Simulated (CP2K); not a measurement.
# AlCl3 (aluminium trichloride (monomer)) at 3 levels

Aim: a comparison of 3 runs (AM1, GFN1-xTB, PM6) of AlCl3 (aluminium trichloride (monomer)). 

The calculation is run with CP2K 2026.2.

2 further runs of the same task are left out: 2 set aside as unsound or not needed.

## Step 1: Starting point

AlCl3: 4 atoms, total charge 0, spin state singlet. As SMILES, `Cl[Al](Cl)Cl`. One bond was lengthened or shortened from a relaxed shape.

Bond lengths: Cl1–Al2 2.379 Å, Al2–Cl3 2.069 Å, Al2–Cl4 2.069 Å. Angles: Cl1–Al2–Cl3 120.0°, Cl1–Al2–Cl4 120.0°, Cl3–Al2–Cl4 120.0°.

## Step 2: A single-point energy at AM1 (run 1)

molecule.inp reads:

```
&GLOBAL
 PROJECT molecule
 RUN_TYPE ENERGY
 PRINT_LEVEL MEDIUM
&END GLOBAL

&FORCE_EVAL
 METHOD Quickstep
 &DFT
  &QS
   METHOD AM1
   EPS_DEFAULT 1.0E-10
   &SE
    &COULOMB
     CUTOFF [angstrom] 50
     RC_RANGE [angstrom] 0
    &END COULOMB
    &EXCHANGE
     CUTOFF [angstrom] 50
     RC_RANGE [angstrom] 0
    &END EXCHANGE
   &END SE
  &END QS
  &POISSON
   PERIODIC NONE
   POISSON_SOLVER ANALYTIC
  &END POISSON
  &SCF
   SCF_GUESS ATOMIC
   EPS_SCF 1.0E-07
   MAX_SCF 80
   ADDED_MOS 4
   &DIAGONALIZATION
    ALGORITHM STANDARD
   &END DIAGONALIZATION
   &MIXING
    METHOD DIRECT_P_MIXING
    ALPHA 0.4
   &END MIXING
  &END SCF
  &PRINT
   &MOMENTS
    PERIODIC F
    REFERENCE COM
    MAX_MOMENT 1
   &END MOMENTS
   &MO ON
    ENERGIES T
    OCCUPATION_NUMBERS T
    NDIGITS 6
    &EACH
     QS_SCF 0
    &END EACH
    ADD_LAST NUMERIC
   &END MO
   &HIRSHFELD OFF
   &END HIRSHFELD
  &END PRINT
 &END DFT
 ! structure
 &SUBSYS
  &CELL
   ABC 19 18.3 19.5
   PERIODIC NONE
  &END CELL
  &COORD
   Cl     7.976376     8.971071    11.523842
   Al     9.281674     9.095775     9.538708
   Cl    11.023624     7.991745     9.375098
   Cl     8.674744    10.308255     7.976158
  &END COORD
 &END SUBSYS
&END FORCE_EVAL
```

On the command line:

```console
OMP_NUM_THREADS=1 cp2k.psmp molecule.inp > molecule.out
```

The log of the run:

```text
CP2K| version string:                                       CP2K version 2026.2
[...]
 GLOBAL| Method name                                                        CP2K
[...]
 GLOBAL| Run type                                                         ENERGY
[...]
                             - Atoms:                                          4
[...]
                             - Spherical basis functions:                     16
[...]
 Number of electrons:                                                         24
[...]
     1 P_Mix/Diag. 0.40E+00    0.0     0.56724213       -40.9642135156 -4.10E+01
[...]
    19 DIIS/Diag.  0.33E-07    0.0     0.00000010       -43.1889610028 -2.56E-13
  *** SCF run converged in    19 steps ***
  Core-core repulsion energy [eV]:                            908.15626684835513
  Core Hamiltonian energy [eV]:                             -1939.68105846022877
  Two-electron integral energy [eV]:                         -287.41320920065527
  Electronic energy [eV]:                                   -2083.38766306055641
  Total energy [eV]:                                        -1175.23139621220116
  Atomic reference energy [eV]:                              1170.23449621977807
  Heat of formation [kcal/mol]:                              -115.23126041624454
[...]
 SE_DIPOLE| Moment [Debye]         -0.74654381      -0.07130549       1.13538234
 SE_DIPOLE| Derivative [a.u.]       0.00000000       0.00000000       0.00000000
 ENERGY| Total FORCE_EVAL ( QS ) energy [hartree]            -43.188961002769496
[...]
```

Run time: 2.1 s. Hardware: 1 thread of AMD EPYC (Zen 3), shared host; peak memory 0.18 GiB.

## Step 3: A single-point energy at GFN1-xTB (run 2)

calc.inp reads:

```
&GLOBAL
 PROJECT_NAME calc
 RUN_TYPE ENERGY
 PRINT_LEVEL MEDIUM
&END

&FORCE_EVAL
 METHOD QUICKSTEP
 &DFT
  CHARGE 0
  MULTIPLICITY 1
  ! Quickstep
  &QS
   METHOD XTB
   EPS_DEFAULT 1.0E-10
   &XTB
    GFN_TYPE 1
    CHECK_ATOMIC_CHARGES F
   &END
  &END
  ! isolated system
  &POISSON
   PERIODIC NONE
   POISSON_SOLVER ANALYTIC
  &END
  &SCF
   SCF_GUESS ATOMIC
   EPS_SCF 1.0E-06
   MAX_SCF 30
   &OT ON
    MINIMIZER DIIS
    PRECONDITIONER FULL_ALL
   &END
   &OUTER_SCF
    EPS_SCF 1.0E-06
    MAX_SCF 8
   &END
  &END
  ! extra output
  &PRINT
   &MOMENTS
    PERIODIC F
    REFERENCE COM
    MAX_MOMENT 1
   &END
   &MO_CUBES
    NLUMO 3
    NHOMO -1
    WRITE_CUBE F
   &END
   &HIRSHFELD OFF
   &END
  &END
 &END
 ! structure
 &SUBSYS
  ! vacuum box
  &CELL
   ABC [angstrom] 13 12.3 13.5
   PERIODIC NONE
  &END
  &COORD
   Cl    -1.305289    -0.124704     1.985115
   Al     0.000010     0.000000    -0.000020
   Cl     1.741960    -1.104030    -0.163630
   Cl    -0.606920     1.212480    -1.562570
  &END
  &TOPOLOGY
   &CENTER_COORDINATES
   &END
  &END
 &END
&END
```

On the command line:

```console
OMP_NUM_THREADS=1 cp2k.psmp -i calc.inp -o calc.out
```

The log of the run:

```text
CP2K| version string:                                       CP2K version 2026.2
[...]
 GLOBAL| Method name                                                        CP2K
[...]
 GLOBAL| Run type                                                         ENERGY
[...]
                             - Atoms:                                          4
[...]
                             - Spherical basis functions:                     36
[...]
 Number of electrons:                                                         24
[...]
     1 OT DIIS     0.15E+00    0.1     0.03348395       -14.2364264822 -1.42E+01
[...]
     8 OT DIIS     0.15E+00    0.0     0.00000015       -14.2545218044 -6.36E-10
  *** SCF run converged in     8 steps ***
[...]
 TB_DIPOLE| Moment [Debye]          0.83722576       0.07998140      -1.27328345
 TB_DIPOLE| Derivative [a.u.]       0.00000000       0.00000000       0.00000000
[...]
 ENERGY| Total FORCE_EVAL ( QS ) energy [hartree]            -14.254521804403085
[...]
```

Run time: 3.3 s. Hardware: 1 thread of AMD EPYC (Zen 3), shared host; peak memory 0.19 GiB.

## Step 4: A single-point energy at PM6 (run 3)

gas.inp reads:

```
&GLOBAL
  PROJECT gas
  RUN_TYPE ENERGY
  PRINT_LEVEL MEDIUM
&END GLOBAL
&FORCE_EVAL
  METHOD Quickstep
  &DFT
    CHARGE 0
    MULTIPLICITY 1
    &QS
      METHOD PM6
      EPS_DEFAULT 1.0E-10
      &SE
        &COULOMB
          CUTOFF [angstrom] 50
          RC_RANGE [angstrom] 0
        &END COULOMB
        &EXCHANGE
          CUTOFF [angstrom] 50
          RC_RANGE [angstrom] 0
        &END EXCHANGE
      &END SE
    &END QS
    &POISSON
      PERIODIC NONE
      POISSON_SOLVER ANALYTIC
    &END POISSON
    &SCF
      SCF_GUESS ATOMIC
      EPS_SCF 1.0E-06
      MAX_SCF 100
      ADDED_MOS 4
      &DIAGONALIZATION
        ALGORITHM STANDARD
      &END DIAGONALIZATION
      &MIXING
        METHOD DIRECT_P_MIXING
        ALPHA 0.4
      &END MIXING
    &END SCF
    &PRINT
      &MOMENTS
        PERIODIC F
        REFERENCE COM
        MAX_MOMENT 1
      &END MOMENTS
      &MO ON
        ENERGIES T
        OCCUPATION_NUMBERS T
        NDIGITS 6
        &EACH
          QS_SCF 0
        &END EACH
        ADD_LAST NUMERIC
      &END MO
      &HIRSHFELD OFF
      &END HIRSHFELD
    &END PRINT
  &END DFT
  &SUBSYS
    &CELL
      ABC [angstrom] 11 10.3 11.5
      PERIODIC NONE
    &END CELL
    &COORD
      UNIT bohr
      Cl    -2.4666387    -0.2356564     3.7513237
      Al     0.0000189     0.0000000    -0.0000378
      Cl     3.2918273    -2.0863143    -0.3092159
      Cl    -1.1469126     2.2912551    -2.9528294
    &END COORD
    &TOPOLOGY
      &CENTER_COORDINATES
      &END CENTER_COORDINATES
    &END TOPOLOGY
  &END SUBSYS
&END FORCE_EVAL
```

On the command line:

```console
OMP_NUM_THREADS=1 cp2k.psmp -i gas.inp -o gas.out
```

The log of the run:

```text
CP2K| version string:                                       CP2K version 2026.2
[...]
 GLOBAL| Method name                                                        CP2K
[...]
 GLOBAL| Run type                                                         ENERGY
[...]
                             - Atoms:                                          4
[...]
                             - Spherical basis functions:                     36
[...]
 Number of electrons:                                                         24
[...]
     1 P_Mix/Diag. 0.40E+00    0.0     0.52970241       -27.9218241680 -2.79E+01
[...]
    15 DIIS/Diag.  0.14E-06    0.0     0.00000017       -30.1039208093 -3.69E-12
  *** SCF run converged in    15 steps ***
  Core-core repulsion energy [eV]:                            874.23623144586838
  Core Hamiltonian energy [eV]:                             -1314.42297545031352
  Two-electron integral energy [eV]:                         -757.96520144819544
  Electronic energy [eV]:                                   -1693.40557617441118
  Total energy [eV]:                                         -819.16934472854280
  Atomic reference energy [eV]:                               814.00854121977807
  Heat of formation [kcal/mol]:                              -119.01096559411853
[...]
 SE_DIPOLE| Moment [Debye]         -1.25444979      -0.11982838       1.90782422
 SE_DIPOLE| Derivative [a.u.]       0.00000000       0.00000000       0.00000000
 ENERGY| Total FORCE_EVAL ( QS ) energy [hartree]            -30.103920809274555
[...]
```

Wall time 2.1 s (1 thread of AMD EPYC (Zen 3), shared host); peak memory 0.18 GiB.

## Step 5: The series

| run | level | SCF convergence threshold | iteration cap | energy (Eh) | dipole moment (D) | HOMO energy (eV) | LUMO energy (eV) | wall time |
| --- | --- | --- | --- | --- | --- | --- | --- | --- |
| 1 | AM1 | 1e-07 | 80 | -43.188961 | 1.36 | -11.89 | -2.05 | 2.1 s |
| 2 | GFN1-xTB | 1e-06 | 30 | -14.254522 | 1.53 | -12.89 | – | 3.3 s |
| 3 | PM6 | 1e-06 | 100 | -30.103921 | 2.29 | -11.07 | -1.48 | 2.1 s |

## Step 6: Outcome

| quantity | value |
| --- | --- |
| run 3: total energy | -30.10392 Eh |
| run 3: dipole moment | 2.29 D |
| run 3: HOMO energy | -11.07 eV |
| run 3: LUMO energy | -1.48 eV |
| run 3: HOMO–LUMO gap | 9.59 eV |
| run 3: heat of formation | -119.0 kcal/mol |

In words: The dipole moment (its size) runs from 1.36 D (AM1) to 2.29 D (PM6). Some of these are taken from atomic charges alone. Force-field and semi-empirical energies have zeros of their own, so their totals don't compare. All runs together took 7.5 s, the longest 3.3 s.
